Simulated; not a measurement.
**LuBi (rocksalt type): how the settings move a single-point run**

How sensitive is a single-point run of LuBi (rocksalt type) to its settings? A reference run comes first, then two runs with altered input.

Method: reference: DFT, PBE, PAW with the program's default frozen-core files, scalar-relativistic.

1 further run of the same task is left out (it didn't finish). Runs told in other sessions of the task aren't counted.

**1. The system as given**

The structure is cubic, space group Fm-3m (No. 225). The conventional cell has a = 5.690 Å, b = 5.690 Å, c = 5.690 Å, α = 90.00°, β = 90.00°, γ = 90.00°. Lu (site symmetry m-3m) has 6 Bi at 2.85 Å in its first shell of neighbours. Around Bi (site symmetry m-3m) lie 6 Lu at 2.85 Å.

Coordinates:

```cif
data_structure
_symmetry_space_group_name_H-M 'P 1'
_symmetry_Int_Tables_number 1
_cell_length_a 4.0237
_cell_length_b 4.0237
_cell_length_c 4.0237
_cell_angle_alpha 60.000
_cell_angle_beta 60.000
_cell_angle_gamma 60.000
_cell_volume 46.06
loop_
_atom_site_label
_atom_site_type_symbol
_atom_site_fract_x
_atom_site_fract_y
_atom_site_fract_z
_atom_site_occupancy
Lu1 Lu 0.00000 0.00000 0.00000 1
Bi1 Bi 0.50000 0.50000 0.50000 1
```

**2. Baseline**

input.yaml reads:

```yaml
crystal:
  lattice:
    - [0.0, 2.8451773332, 2.8451773332]
    - [2.8451773332, 0.0, 2.8451773332]
    - [2.8451773332, 2.8451773332, 0.0]
  atoms:
    - { symbol: Lu, position: [0.0, 0.0, 0.0] }
    - { symbol: Bi, position: [0.5, 0.5, 0.5] }
kpoints:
  mp_grid: { grid: [11, 11, 11] }
scf:
  occupations: { method: fermi_dirac, width: 0.1 }
hamiltonian:
  xc: pbe
  pseudopotentials: { kind: paw }
output:
  forces: true
  stress: true
  eigenvalues: true
  populations: true
```

Command:

```bash
> dft run input.yaml --threads 1 --pin off --max-ram 2048MiB --backend cpu --events-out ev --progress --plain --runs-dir out
```

The main lines of its log:

```text
[...]
Basis set: ecut = 420 eV, 893 PW (Γ), exchange–correlation on 54×54×54 points (8 copies of the dense FFT grid, shifted against one another)
[...]
k-points: 56 of 1331
[...]
SCF iter   1: F=—  HF=-27129.456448 eV  |F-HF|=—  |Δ(HF+E_count)|=         —  Δρ=2.19e-3  dr2=3.74e-3  ethr=1.77e-3  ⟨swp⟩=5.1  Hψ=6542  notcnv=0
preconditioner: auto → Kerker (q_TF=auto, 2.665 Å⁻¹)  [metal: Δε(μ)=0.231 eV  Ē_g=16.294 eV  σ=0.100 eV  W_gap=0.43  n_scr=14 (ndim 8)  ℏωp=33.7 eV  f_vac=0.000  D(μ)=0.32/eV (n_scr^D=0)]
SCF iter   2: F=—  HF=-27129.452202 eV  |F-HF|=—  |Δ(HF+E_count)|=   4.25e-3  Δρ=1.17e-3  dr2=1.09e-3  ethr=9.34e-6  ⟨swp⟩=3.2  Hψ=3700  notcnv=0
[...]
SCF iter   6: F=—  HF=-27129.451889 eV  |F-HF|=—  |Δ(HF+E_count)|=   8.92e-7  Δρ=2.16e-5  dr2=1.58e-7  ethr=3.59e-9  ⟨swp⟩=2.9  Hψ=2836  notcnv=0
SCF iter   7: F=-27129.451889 eV  HF=-27129.451889 eV  |F-HF|=9.37e-9  |Δ(HF+E_count)|=   1.10e-8  Δρ=5.64e-6  dr2=1.36e-8  ethr=2.50e-10  ⟨swp⟩=8.9  Hψ=8885  notcnv=0
[...]
SCF converged after 7 iterations
Free energy (F): -27129.451889 eV
[...]
E sigma→0 (E₀):  -27129.446505 eV
[...]
Fermi energy:    17.203668 eV
[...]
  P = ⅓ Tr σ = 26.7763 GPa (267.763 kbar)
[...]
```

Wall time 5.7 s (1 thread of Arm Neoverse V1, shared host); peak memory 0.36 GiB.

**3. Changed: occupations.method tetrahedron_uncorrected, pseudopotentials.source jth, width left out**

input.yaml, as its differences from that of step 2:

```diff
@@ -11,6 +11,6 @@
 scf:
-  occupations: { method: fermi_dirac, width: 0.1 }
+  occupations: { method: tetrahedron_uncorrected }
 hamiltonian:
   xc: pbe
-  pseudopotentials: { kind: paw }
+  pseudopotentials: { kind: paw, source: jth }
 output:
@@ -19,2 +19 @@
   eigenvalues: true
-  populations: true
```

Command:

```bash
> dft run input.yaml --threads 1 --pin off --max-ram 2048MiB --backend cpu --events-out ev --progress --plain --runs-dir out
```

Standard output (excerpt; [...] marks lines left out):

```text
Warning: <dir> the checks of this Lu dataset prove no rule for summing its radial tables, as where they were carried onto another mesh than they were made on, and Gregory's rule is taken, under which a leading mesh point left out moves its sums only by what lay on the interval it spanned. [...]
Warning: <dir> the checks of this Bi dataset prove no rule for summing its radial tables, as where they were carried onto another mesh than they were made on, and Gregory's rule is taken, under which a leading mesh point left out moves its sums only by what lay on the interval it spanned. [...]
Pseudopotentials: kind: paw
Pseudopotential: Lu, paw, valence charge 25, recommended cutoff 1290 eV (normal)
Pseudopotential: Bi, paw, valence charge 15, recommended cutoff 1800 eV (normal)
Functional definition: PBE
[...]
Crystal: 2 atoms, lattice volume = 46.064 Å³
Basis set: ecut = 1800 eV, 7943 PW (Γ), exchange–correlation on 120×120×120 points (8 copies of the dense FFT grid, shifted against one another)
Bands: 24, of which v1, the nominal top of the filled ones, is band 20 counted from 1 (19 counted from 0)
Symmetry: 48 space group operations
Space group: Fm-3m (ITA 225), of the structure as read, at distance tolerance 3.6e-5 Å
k-points: 56 of 1331
[...]
SCF iter   1: F=—  HF=-27028.637107 eV  |F-HF|=—  |Δ(HF+E_count)|=         —  Δρ=4.71e-2  dr2=1.40e0  ethr=3.10e-3  ⟨swp⟩=9.7  Hψ=8893  notcnv=0
[...]
SCF iter   9: F=-27028.509120 eV  HF=-27028.509120 eV  |F-HF|=2.10e-8  |Δ(HF+E_count)|=   1.12e-7  Δρ=1.17e-5  dr2=6.08e-8  ethr=2.50e-10  ⟨swp⟩=6.6  Hψ=8030  notcnv=0
[...]
SCF converged after 9 iterations
Free energy (F): -27028.509120 eV
[...]
E sigma→0 (E₀):  -27028.509120 eV
Entropy (-TS):   -0.000045 eV (-0.022 meV/atom)
Fermi energy:    18.871476 eV
[...]
--- Forces (eV/Å), atoms counted from 1 ---
  atom   1  Lu    -0.00000000     0.00000000     0.00000000
  atom   2  Bi     0.00000000    -0.00000000    -0.00000000
[...]
--- Stress (GPa, compression-positive) ---
       27.216432       0.000000       0.000000
       -0.000000      27.216432      -0.000000
        0.000000       0.000000      27.216432
  P = ⅓ Tr σ = 27.2164 GPa (272.164 kbar)
--- Band table (eV; the first three rows and the last of 56) ---
  k-point 0: bands = ["-37.3883", "-8.1246", "-8.1246", "-8.1246", "-3.7401", "-3.7401", "-3.6335", "-3.6335", "-3.6335", "5.8960", "13.8301", "13.8301", "13.8301", "13.8735", "13.9200", "13.9200", "13.9200", "19.9507", "19.9507", "19.9507", "20.6336", "20.6336", "20.6336", "21.2657"]
[...]
```

It took 35 s on 1 thread of Arm Neoverse V1, shared host; peak memory 0.75 GiB.

A change of potentials puts the total energy on another scale; the pressure goes from 26.8 to 27.2 GPa. The smearing changed too. Cost: 9 SCF cycles against 7, 35 s against 5.7 s.

**4. Changed: mp_grid.shift [0.5, 0.5, 0.5]**

input.yaml, as its differences from that of step 2:

```diff
@@ -9,3 +9,3 @@
 kpoints:
-  mp_grid: { grid: [11, 11, 11] }
+  mp_grid: { grid: [11, 11, 11], shift: [0.5, 0.5, 0.5] }
 scf:
```

Command:

```bash
> dft run input.yaml --threads 1 --pin off --max-ram 2048MiB --backend cpu --events-out ev --progress --plain --runs-dir out
```

Standard output (excerpt; [...] marks lines left out):

```text
Warning: crystal.symmetry: narrowed to the stabiliser of the k-point mesh — unitary ops 48 → 12; excluded 36 operations that carry a point of the 11×11×11 mesh (shift [0.5, 0.5, 0.5]) off the mesh (the run samples exactly the mesh kpoints.mp_grid names, as under crystal.symmetry.detect: [...]
Lu: projections on atomic orbitals take those of the free atom [Kr 4d10] 4f14 5s2 5p6 5d1 6s2, of charge +0.00 (hamiltonian.pseudopotentials.projection_atoms); the dataset's partial waves leave at most 5.1e-5 of an orbital's norm unspanned inside its sphere
[...]
[... 1 set-up line as earlier in the session ...]
Pseudopotential: Lu, paw, valence charge 25, recommended cutoff 420 eV (normal)
Pseudopotential: Bi, paw, valence charge 15, recommended cutoff 420 eV (normal)
[... 1 set-up line as earlier in the session ...]
[...]
Crystal: 2 atoms, lattice volume = 46.064 Å³
Basis set: ecut = 420 eV, 893 PW (Γ), exchange–correlation on 54×54×54 points (8 copies of the dense FFT grid, shifted against one another)
[...]
Symmetry: 12 space group operations
k-points: 146 of 1331
[...]
SCF iter   1: F=—  HF=-27129.455493 eV  |F-HF|=—  |Δ(HF+E_count)|=         —  Δρ=2.18e-3  dr2=3.65e-3  ethr=1.77e-3  ⟨swp⟩=5.1  Hψ=17251  notcnv=0
[...]
SCF iter   7: F=-27129.451164 eV  HF=-27129.451164 eV  |F-HF|=8.54e-9  |Δ(HF+E_count)|=   1.69e-8  Δρ=5.81e-6  dr2=1.54e-8  ethr=2.50e-10  ⟨swp⟩=9.0  Hψ=23260  notcnv=0
[...]
SCF converged after 7 iterations
Free energy (F): -27129.451164 eV
[...]
E sigma→0 (E₀):  -27129.445435 eV
Entropy (-TS):   -0.011458 eV (-5.729 meV/atom)
Fermi energy:    17.265016 eV
[...]
--- Forces (eV/Å), atoms counted from 1 ---
  atom   1  Lu     0.00000000    -0.00000000    -0.00000000
  atom   2  Bi     0.00000000     0.00000000     0.00000000
[...]
--- Stress (GPa, compression-positive) ---
       26.759298       0.002824       0.002824
        0.002824      26.759298       0.002824
        0.002824       0.002824      26.759298
  P = ⅓ Tr σ = 26.7593 GPa (267.593 kbar)
--- Band table (eV; the first three rows and the last of 146) ---
[... band rows left out ...]
[...]
--- Löwdin populations: 2 sites ---
  site symbol       q [e]
     0     Lu     24.9111
     1     Bi     15.0416
  spilling = 0.001182 (of n_electrons = 40.000000)
```

Wall time 14 s (1 thread of Arm Neoverse V1, shared host); peak memory 0.41 GiB.

Changing the k-point mesh hardly moves the energy: +0.4 meV/atom. Cost: 14 s against 5.7 s.

**5. Side by side**

```tsv
run	ending	energy change	pressure (GPa)	gap (eV)	force (eV/Å)	cycles	time
reference	converged	0	26.8	0.00	0.00	7	5.7 s
1: occupations.method tetrahedron_uncorrected, pseudopotentials.source jth, width left out	converged	not comparable	27.2	0.00	0.00	9	35 s
2: mp_grid.shift [0.5, 0.5, 0.5]	converged	+0.4 meV/atom	26.8	0.00	0.00	7	14 s
```

Residual by cycle in the longest SCF loop of each run; runs are numbered as in the table. The quantity is the density residual dr2, in eV.

```tsv
cycle	reference	run 1	run 2
1	0.00374	1.4	0.00365
2	0.00109	0.526	0.00106
3	2.1e-4	0.059	1.9e-4
4	2.8e-5	0.0106	2.7e-5
5	1.4e-6	4.7e-4	1.2e-6
6	1.6e-7	6.6e-5	1.5e-7
7	1.4e-8	6.8e-6	1.5e-8
8	-	1.0e-6	-
9	-	6.1e-8	-
```

What this shows: «mp_grid.shift [0.5, 0.5, 0.5]» moves the energy by +0.4 meV/atom. The pressure spans 26.8 to 27.2 GPa over the reference and the converged variants. Of the variants the dearest is «occupations.method tetrahedron_uncorrected, pseudopotentials.source jth, width left out» (35 s), the cheapest «mp_grid.shift [0.5, 0.5, 0.5]» (14 s), on a shared host. The structure is not at rest: the sound run finds 27 GPa, so these are no properties of the relaxed crystal. 
